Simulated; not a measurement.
# GaB5Sb6: from a guess to a relaxed structure, part 3 of 3

The task: take a trial cell of GaB5Sb6 to zero force and stress.

DFT PBE, scalar-relativistic, plane waves, PAW. Earlier steps stand in the parts before.

## 4. Relaxation on the finer mesh

The end of the coarse run is made exact in the group found at a tolerance of 0.06 Å and reduced to its primitive cell.

Contents of input.yaml:

```yaml
crystal:
  lattice:
    - [2.7157747346, -8.1305031049, 0.0]
    - [2.7157747346, 8.1305031049, 0.0]
    - [0.0, 0.0, 5.4334885456]
  atoms:
    - { symbol: Ga, position: [0.0, 0.0, 0.5] }
    - { symbol: B, position: [0.8279767853, 0.1720232147, 0.0] }
    - { symbol: B, position: [0.5, 0.5, 0.0] }
    - { symbol: B, position: [0.6686504753, 0.3313495247, 0.5] }
    - { symbol: B, position: [0.1720232147, 0.8279767853, 0.0] }
    - { symbol: B, position: [0.3313495247, 0.6686504753, 0.5] }
    - { symbol: Sb, position: [0.8220445282, 0.6410418428, 0.2299176657] }
    - { symbol: Sb, position: [0.5, 0.0, 0.2601177523] }
    - { symbol: Sb, position: [0.6410418428, 0.8220445282, 0.7700823343] }
    - { symbol: Sb, position: [0.1779554718, 0.3589581572, 0.2299176657] }
    - { symbol: Sb, position: [0.3589581572, 0.1779554718, 0.7700823343] }
    - { symbol: Sb, position: [0.0, 0.5, 0.7398822477] }
basis:
  ecutwfc: 420
kpoints:
  mp_grid: { grid: [8, 8, 8] }
hamiltonian:
  xc: pbe
scf:
  occupations: { method: gaussian, width: 0.02 }
output:
  forces: true
  stress: true
  eigenvalues: true
relax:
  adjacent_minimum: "off"
  f_tol: 0.01
  max_steps: 80
  cell: { stress_tol: 0.05 }
```

The run is started by

```sh
$ dft run input.yaml --threads 1 --pin off --max-ram 2560MiB --backend cpu --events-out ev --progress --plain --runs-dir out
```

Log:

```text
Warning: RAYON_NUM_THREADS=1 ignored (pool sized by the plan → 1); use --threads N
Engine: dft, x86_64-unknown-linux-gnu
Pseudopotentials: kind: paw
Pseudopotential: Ga, paw, valence charge 13, recommended cutoff 420 eV (normal), Ga.paw
Pseudopotential: B, paw, valence charge 3, recommended cutoff 420 eV (normal), B.paw
Pseudopotential: Sb, paw, valence charge 15, recommended cutoff 420 eV (normal), Sb.paw
Functional definition: PBE
  parameter kappa = 0.804
  parameter beta = 0.06672455060314922
  exchange = pbe_x(kappa = kappa, mu = beta*pi^2/3)
  correlation = pbe_c(beta = beta)
Crystal: 12 atoms, lattice volume = 239.950 Å³
Basis set: ecut = 420 eV, 4669 PW (Γ), exchange–correlation on 120×120×80 points (8 copies of the dense FFT grid, shifted against one another)
Bands: 71, of which v1, the nominal top of the filled ones, is band 59 counted from 1 (58 counted from 0)
Symmetry: 4 space group operations
Space group: C222 (ITA 21), of the structure as read, at distance tolerance 6.2e-5 Å
k-points: 105 of 512 (time reversal used)
Non-local potential: Ga, projectors of the file, l = 0: 2, l = 1: 2, l = 2: 3, l = 3: 1
Non-local potential: B, projectors of the file, l = 0: 2, l = 1: 2, l = 2: 1
Non-local potential: Sb, projectors of the file, l = 0: 2, l = 1: 2, l = 2: 2, l = 3: 2
PAW form: soft (Blöchl's): semilocal exchange-correlation on the pseudo side does not see the compensation charge
PAW one-centre angular grid: Ga, 590 points (default); XC on 64 Gauss nodes
PAW one-centre angular grid: B, 110 points (default); XC on 64 Gauss nodes
PAW one-centre angular grid: Sb, 590 points (default); XC on 64 Gauss nodes
Initial density: superposition of atomic densities (neutral atoms: chi_scale 0, normalization atom), corrected by the library's trained network
Initial wavefunctions: pseudopotential atomic-orbital guess
Functional: x = pbe(κ = 0.804, μ = 0.2195149727645171), c = pbe(β = 0.06672455060314922)
SCF iter   1: F=—  HF=-43465.147967 eV  |F-HF|=—  |Δ(HF+E_count)|=         —  Δρ=2.88e-3  dr2=4.53e-2  ethr=1.77e-3  ⟨swp⟩=6.8  Hψ=28991  notcnv=0  defer=29
preconditioner: auto → Resta (q_TF=auto, 2.424 Å⁻¹)  ε∞=4.3  [insulator: Δε(μ)=0.335 eV  Ē_g=10.126 eV  σ=0.020 eV  W_gap=1.00  n_scr=48 (ndim 8)  ℏωp=18.3 eV  f_vac=0.011  D(μ)=0.00/eV (n_scr^D=0)  ε∞_Penn≈4.3]
SCF iter   2: F=—  HF=-43465.135018 eV  |F-HF|=—  |Δ(HF+E_count)|=   1.29e-2  Δρ=1.26e-3  dr2=6.23e-3  ethr=3.84e-5  ⟨swp⟩=3.9  Hψ=15948  notcnv=0  defer=617
SCF iter   3: F=—  HF=-43465.134534 eV  |F-HF|=—  |Δ(HF+E_count)|=   4.84e-4  Δρ=5.82e-4  dr2=1.32e-3  ethr=5.28e-6  ⟨swp⟩=2.0  Hψ=9883  notcnv=0  defer=617
SCF iter   4: F=—  HF=-43465.134788 eV  |F-HF|=—  |Δ(HF+E_count)|=   2.53e-4  Δρ=2.51e-4  dr2=2.14e-4  ethr=1.12e-6  ⟨swp⟩=2.0  Hψ=9883  notcnv=0  defer=617
SCF iter   5: F=—  HF=-43465.134834 eV  |F-HF|=—  |Δ(HF+E_count)|=   4.63e-5  Δρ=1.15e-4  dr2=4.51e-5  ethr=1.81e-7  ⟨swp⟩=2.0  Hψ=9883  notcnv=0  defer=617
SCF iter   6: F=—  HF=-43465.134872 eV  |F-HF|=—  |Δ(HF+E_count)|=   3.75e-5  Δρ=3.43e-5  dr2=4.18e-6  ethr=3.82e-8  ⟨swp⟩=2.0  Hψ=9883  notcnv=0  defer=617
SCF iter   7: F=—  HF=-43465.134877 eV  |F-HF|=—  |Δ(HF+E_count)|=   5.56e-6  Δρ=9.51e-6  dr2=3.09e-7  ethr=3.54e-9  ⟨swp⟩=2.0  Hψ=9883  notcnv=0  defer=617
SCF iter   8: F=-43465.134877 eV  HF=-43465.134877 eV  |F-HF|=1.28e-8  |Δ(HF+E_count)|=   2.20e-7  Δρ=2.60e-6  dr2=2.45e-8  ethr=8.47e-11  ⟨swp⟩=11.1  Hψ=31212  notcnv=0
SCF 1 converged in 8 iterations: F = -43465.134877 eV  dr2 = 2.45e-8
relax step   1: F+E_penalty+E_count = -43465.13487733 eV  Δ(F+E_penalty+E_count) = +0.000e0 eV  max|allowed force component| = 4.132e-3 eV/Å  Δτ_max = 0.0000 Å  P = -0.003 GPa  Ω = 239.950 Å³  (8 SCF iters, dr2 threshold 1.00e-7 eV, accepted)
Initial density: handed on by an earlier stage of this run
Initial wavefunctions: pseudopotential atomic-orbital guess (no wavefunctions were taken with the density)
iter 1 solved again at ethr=5.57e-7 eV; its pass at ethr=3.10e-3 eV (dr2=6.57e-4 eV) is discarded
SCF iter   1: F=—  HF=-43465.134885 eV  |F-HF|=—  |Δ(HF+E_count)|=         —  Δρ=2.67e-6  dr2=2.37e-8  ethr=5.57e-7  ⟨swp⟩=3.2  Hψ=48814  notcnv=0
eigensolver tolerance schedule: the retry pair's looser diagonalisation over-reported the residual by 27696.78 of it (diagonalisation noise at an unbounded share of the residual, at the tolerance the schedule requests for it); recorded, not acted on — ethr = c·dr2/N_el stays at c = 1.0e-1
preconditioner: auto → Resta (q_TF=auto, 2.424 Å⁻¹)  ε∞=4.3  [insulator: Δε(μ)=0.308 eV  Ē_g=10.101 eV  σ=0.020 eV  W_gap=1.00  n_scr=48 (ndim 8)  ℏωp=18.3 eV  f_vac=0.007  D(μ)=0.00/eV (n_scr^D=0)  ε∞_Penn≈4.3]
SCF iter   2: F=—  HF=-43465.134877 eV  |F-HF|=—  |Δ(HF+E_count)|=   7.48e-6  Δρ=1.64e-6  dr2=7.52e-9  ethr=2.01e-11  ⟨swp⟩=3.3  Hψ=19383  notcnv=0
SCF iter   3: F=—  HF=-43465.134877 eV  |F-HF|=—  |Δ(HF+E_count)|=   1.06e-8  Δρ=7.42e-7  dr2=1.57e-9  ethr=6.38e-12  ⟨swp⟩=2.4  Hψ=13236  notcnv=0
SCF iter   4: F=—  HF=-43465.134877 eV  |F-HF|=—  |Δ(HF+E_count)|=   1.99e-9  Δρ=2.91e-7  dr2=2.40e-10  ethr=1.33e-12  ⟨swp⟩=2.0  Hψ=10496  notcnv=0
SCF iter   5: F=-43465.134877 eV  HF=-43465.134877 eV  |F-HF|=8.00e-11  |Δ(HF+E_count)|=  3.27e-10  Δρ=1.74e-7  dr2=6.02e-11  ethr=1.00e-12  ⟨swp⟩=5.1  Hψ=24583  notcnv=0
SCF 2 converged in 5 iterations: F = -43465.134877 eV  dr2 = 6.02e-11
relax step   2: F+E_penalty+E_count = -43465.13487734 eV  Δ(F+E_penalty+E_count) = -1.138e-8 eV  max|allowed force component| = 4.126e-3 eV/Å  Δτ_max = 0.0000 Å  P = -0.003 GPa  Ω = 239.950 Å³  stress off target by 2.79e-2 GPa  SCF on the basis re-selected at this cell (its energy is not comparable with the rows above)  (5 SCF iters)
basis re-selected at this cell: Δ(F+E_penalty+E_count) = -1.138e-8 eV, ΔP = -0.000 GPa vs the last step (what re-selecting the basis moved, of the pressure what is left beyond the Pulay correction that the steps carried, after the strain that the cell walked since its last selection, with what the two solves' SCF thresholds leave and, on support functions, any second-order correction that the steps lacked; it is no measure of the basis error at this ecutwfc). This SCF's stress stands 2.79e-2 GPa from its target on what of the cell is left free (relax.cell.stress_tol is 5.00e-2 GPa) and its largest allowed force component is 4.13e-3 eV/Å (relax.f_tol is 1.00e-2 eV/Å): within both
SCF converged after 5 iterations
Free energy (F): -43465.134877 eV
Harris-Foulkes:  -43465.134877 eV  (|F-HF|=8.00e-11)
Internal energy: -43465.134877 eV  (E = F + TS)
E sigma→0 (E₀):  -43465.134877 eV
Fermi energy:    10.044005 eV
--- Per-component energies (eV) ---
  E_band       = -1016.867538
  E_kinetic    = 1588.425585
  E_local      = -12013.224562  (includes V_loc(G=0)·N_el)
  E_nonlocal   = 2668.249543
  E_hartree    = 5487.321116
  E_xc         = -1055.042489
  E_vxc        = -820.027769  (∫ρ·V_xc dr)
  E_paw        = -29847.192454  (= ΣΔE_a)
  E_vpaw       = -3414.932903  (= ΣTr[D̂ρ^β])
  E_aug_tail   = -0.000143  (compensation charges beyond the density's cutoff)
  E_ewald      = -10293.671474
  E_smearing   = -0.000000  (= −TS)
  E_closure    = 0.000000  (closes the sum)
  Σ components = -43465.134877   (vs F -43465.134877, Δ=0.00e0)
--- Forces (eV/Å), atoms counted from 1 ---
  atom   1  Ga     0.00000000     0.00000000     0.00000000
  atom   2  B     -0.00000000    -0.00412553     0.00000000
  atom   3  B      0.00000000     0.00000000     0.00000000
  atom   4  B      0.00000000    -0.00291479     0.00000000
  atom   5  B      0.00000000     0.00412553     0.00000000
  atom   6  B     -0.00000000     0.00291479     0.00000000
  atom   7  Sb     0.00085230    -0.00351586    -0.00405551
  atom   8  Sb    -0.00000000     0.00000000    -0.00047592
  atom   9  Sb     0.00085230     0.00351586     0.00405551
  atom  10  Sb    -0.00085230     0.00351586    -0.00405551
  atom  11  Sb    -0.00085230    -0.00351586     0.00405551
  atom  12  Sb     0.00000000     0.00000000     0.00047592
  max |Σ_I F_I| component: 3.47e-18 eV/Å
--- Stress (GPa, compression-positive) ---
       -0.016099       0.000000       0.000000
        0.000000       0.027866       0.000000
        0.000000       0.000000      -0.020796
  P = ⅓ Tr σ = -0.0030 GPa (-0.030 kbar)
--- Band table (eV; the first three rows and the last of 105) ---
  k-point 0: bands = ["-19.4879", "-19.4870", "-19.4868", "-19.4814", "-19.4807", "-19.4706", "-19.4601", "-19.4537", "-19.4526", "-19.4430", "-19.3836", "-19.3791", "-19.3689", "-19.3623", "-19.3618", "-19.3565", "-19.3540", "-19.3466", "-19.3463", "-19.3448", "-19.3405", "-19.3397", "-19.3354", "-19.3350", "-19.3348", "-19.3344", "-19.3304", "-19.3271", "-19.3228", "-19.3216", "-5.1641", "-5.1591", "-5.1584", "-5.0994", "-5.0919", "-3.3509", "-1.4832", "-1.2770", "0.1928", "0.3897", "0.4560", "1.9209", "2.0283", "2.4364", "4.1615", "4.3258", "5.4747", "5.6112", "5.6181", "5.7372", "6.3314", "6.4083", "6.5696", "6.6277", "7.2249", "7.2637", "9.7080", "9.8333", "9.8901", "10.1980", "10.5034", "10.7054", "11.0294", "11.6065", "11.8164", "12.1996", "12.3380", "12.5240", "12.5438", "12.6554", "12.9150"]
  k-point 1: bands = ["-19.4877", "-19.4865", "-19.4859", "-19.4816", "-19.4806", "-19.4702", "-19.4605", "-19.4538", "-19.4533", "-19.4434", "-19.3826", "-19.3782", "-19.3684", "-19.3626", "-19.3623", "-19.3564", "-19.3537", "-19.3469", "-19.3462", "-19.3450", "-19.3407", "-19.3394", "-19.3367", "-19.3361", "-19.3340", "-19.3334", "-19.3305", "-19.3274", "-19.3232", "-19.3219", "-5.1643", "-5.1596", "-5.1589", "-5.0992", "-5.0918", "-3.2806", "-1.4262", "-1.2290", "-0.1719", "0.2656", "0.3595", "2.1076", "2.2899", "2.6361", "4.0594", "4.2197", "5.0934", "5.1441", "6.1205", "6.3122", "6.3659", "6.4690", "6.4906", "6.5118", "7.1114", "7.2213", "9.2942", "9.4435", "9.5916", "10.3461", "10.8544", "10.8688", "11.2414", "11.8079", "11.8409", "12.0857", "12.3048", "12.4294", "12.5970", "12.8113", "13.1368"]
  k-point 2: bands = ["-19.4870", "-19.4855", "-19.4831", "-19.4823", "-19.4802", "-19.4690", "-19.4615", "-19.4573", "-19.4524", "-19.4446", "-19.3799", "-19.3760", "-19.3669", "-19.3637", "-19.3633", "-19.3565", "-19.3529", "-19.3477", "-19.3462", "-19.3454", "-19.3417", "-19.3395", "-19.3382", "-19.3373", "-19.3328", "-19.3320", "-19.3311", "-19.3283", "-19.3243", "-19.3228", "-5.1647", "-5.1607", "-5.1602", "-5.0987", "-5.0913", "-3.0707", "-1.2595", "-1.1418", "-0.8322", "0.0868", "0.1015", "2.3252", "2.5118", "3.5348", "3.7994", "3.9466", "4.8535", "4.8628", "6.0053", "6.0692", "6.4526", "6.6757", "6.7787", "6.8822", "7.1258", "7.3058", "8.3052", "8.8736", "8.9902", "10.4798", "11.1846", "11.4805", "11.7447", "11.7492", "11.8072", "12.1697", "12.6482", "12.8778", "13.3096", "13.5884", "13.9337"]
  k-point 104: bands = ["-19.4854", "-19.4838", "-19.4834", "-19.4825", "-19.4733", "-19.4663", "-19.4659", "-19.4641", "-19.4498", "-19.4473", "-19.3751", "-19.3716", "-19.3681", "-19.3644", "-19.3641", "-19.3566", "-19.3518", "-19.3515", "-19.3455", "-19.3454", "-19.3440", "-19.3420", "-19.3370", "-19.3365", "-19.3329", "-19.3304", "-19.3303", "-19.3284", "-19.3274", "-19.3243", "-5.1653", "-5.1627", "-5.1620", "-5.0982", "-5.0905", "-1.9103", "-1.9021", "-1.8398", "-1.4326", "0.3844", "0.4171", "2.1400", "2.4102", "4.3803", "4.5199", "4.6001", "4.6702", "5.2236", "5.3614", "5.4567", "5.6036", "6.1354", "6.2607", "6.4397", "6.5227", "7.9133", "8.2701", "8.3969", "8.4014", "12.3874", "12.5049", "12.6243", "12.9254", "12.9390", "13.2609", "13.2979", "13.5914", "13.7218", "14.0304", "14.0324", "14.1093"]
--- Relaxed structure (1 steps of the walk, 1 accepted, 1 SCFs on fresh bases) ---
  F+E_penalty+E_count = -43465.13487734 eV   max|allowed force component| = 4.126e-3 eV/Å   (the final SCF, on the basis selected at the relaxed cell)
  cell:  # Å, volume = 239.9495 Å³
    - [2.7157747346, -8.1305031049, 0.0]
    - [2.7157747346, 8.1305031049, 0.0]
    - [0.0, 0.0, 5.4334885456]
  atoms:
    - { symbol: Ga, position: [0.0, 0.0, 0.49999999999999994] }
    - { symbol: B, position: [0.8279767853, 0.17202321470000004, 0.0] }
    - { symbol: B, position: [0.5, 0.5, 0.0] }
    - { symbol: B, position: [0.6686504753, 0.3313495247, 0.49999999999999994] }
    - { symbol: B, position: [0.17202321470000004, 0.8279767853, 0.0] }
    - { symbol: B, position: [0.3313495247, 0.6686504753, 0.49999999999999994] }
    - { symbol: Sb, position: [0.8220445282, 0.6410418428, 0.2299176657] }
    - { symbol: Sb, position: [0.5, 0.0, 0.2601177523] }
    - { symbol: Sb, position: [0.6410418428, 0.8220445282, 0.7700823342999998] }
    - { symbol: Sb, position: [0.17795547180000004, 0.3589581572, 0.2299176657] }
    - { symbol: Sb, position: [0.3589581572, 0.17795547180000004, 0.7700823342999998] }
    - { symbol: Sb, position: [0.0, 0.5, 0.7398822476999999] }
```

Wall time 3 min (1 thread of Intel Xeon 6975P-C (Granite Rapids), shared host); peak memory 1.4 GiB.

Step by step:

| step | E - E(step 1) (eV/cell) | largest force component (eV/Å) | pressure (GPa) | volume (Å³) |
| --- | --- | --- | --- | --- |
| 1 | 0.0000 | 0.0041 | 0.00 | 239.95 |
| 2 | 0.0000 | 0.0041 | 0.00 | 239.95 |

Step 1 is the start. Step 2 repeats the geometry before it on a plane-wave basis chosen anew for that cell, so its energy need not be comparable with the rows above.

Lengths and angles in the start's conventional setting:

|  | before | after | change |
| --- | --- | --- | --- |
| a (Å) | 5.432 | 5.432 | 0.0 % |
| b (Å) | 16.261 | 16.261 | 0.0 % |
| c (Å) | 5.433 | 5.433 | 0.0 % |
| volume (Å³/atom) | 20.00 | 20.00 | 0.0 % |
| shortest distance (Å) | 2.301 | 2.301 | 0.0 % |
| space group (0.01 Å) | C222 | C222 | same |

Forces and stress were held to the start's 4 operations: a distortion of lower symmetry was not tested.

## 5. Changed: occupations.method tetrahedron_uncorrected, width left out

Changes to input.yaml since step 4:

```diff
@@ -25,11 +25,6 @@
 scf:
-  occupations: { method: gaussian, width: 0.02 }
+  occupations: { method: tetrahedron_uncorrected }
 output:
   forces: true
+  eigenvalues: true
   stress: true
-  eigenvalues: true
-relax:
-  adjacent_minimum: "off"
-  f_tol: 0.01
-  max_steps: 80
-  cell: { stress_tol: 0.05 }
```

The run is started by

```sh
$ dft run input.yaml --threads 1 --pin off --max-ram 2560MiB --backend cpu --events-out ev --progress --plain --runs-dir out
```

Log, shortened:

```text
Warning: RAYON_NUM_THREADS=1 ignored (pool sized by the plan → 1); use --threads N
[...]
[... 5 set-up lines as earlier in the session ...]
[...]
Crystal: 12 atoms, lattice volume = 239.950 Å³
[...]
  atom   5  B      0.00000000     0.00413245     0.00000000
  atom   6  B     -0.00000000     0.00291689    -0.00000000
  atom   7  Sb     0.00086755    -0.00351770    -0.00406617
  atom   8  Sb     0.00000000     0.00000000    -0.00049991
[...]
--- Stress (GPa, compression-positive) ---
       -0.016040       0.000000       0.000000
        0.000000       0.027926       0.000000
        0.000000       0.000000      -0.020719
  P = ⅓ Tr σ = -0.0029 GPa (-0.029 kbar)
--- Band table (eV; the first three rows and the last of 105) ---
[...]
```

Wall time 77 s (1 thread of Intel Xeon 6975P-C (Granite Rapids), shared host); peak memory 1.3 GiB.

| run | ending | energy change | pressure (GPa) | gap (eV) | force (eV/Å) | cycles | time |
| --- | --- | --- | --- | --- | --- | --- | --- |
| step 4 | converged | 0 | 0.0 | 0.31 | 0.01 | - | 3 min |
| variant | converged | 0.0 meV/atom (σ→0) | 0.0 | 0.31 | 0.01 | 8 | 77 s |

The changed input (smearing) leaves the energy the same to the digits printed.

## 6. Results

The summary covers parts 1 to 3. Changes of volume or cell count from the first structure of part 1.

| quantity | value |
| --- | --- |
| symmetry at the end (tolerance 0.02 Å) | space group C222 (No. 21) |
| conventional cell | a = 5.432 Å, b = 16.261 Å, c = 5.433 Å, α = 90.00°, β = 90.00°, γ = 90.00° |
| volume | 20.00 Å³/atom |
| energy over the elements | +0.37 eV/atom |
| gap on the mesh | 0.31 eV |

What this shows: The space group C222 (No. 21) is kept, and the volume per atom grows by 0.9 % from the first guess. With a positive formation energy it can't be a ground state. No finished test with a distortion of lower symmetry is shown, so the end may be a saddle point. These runs have no spin-orbit coupling; with Sb it would split and shift bands.
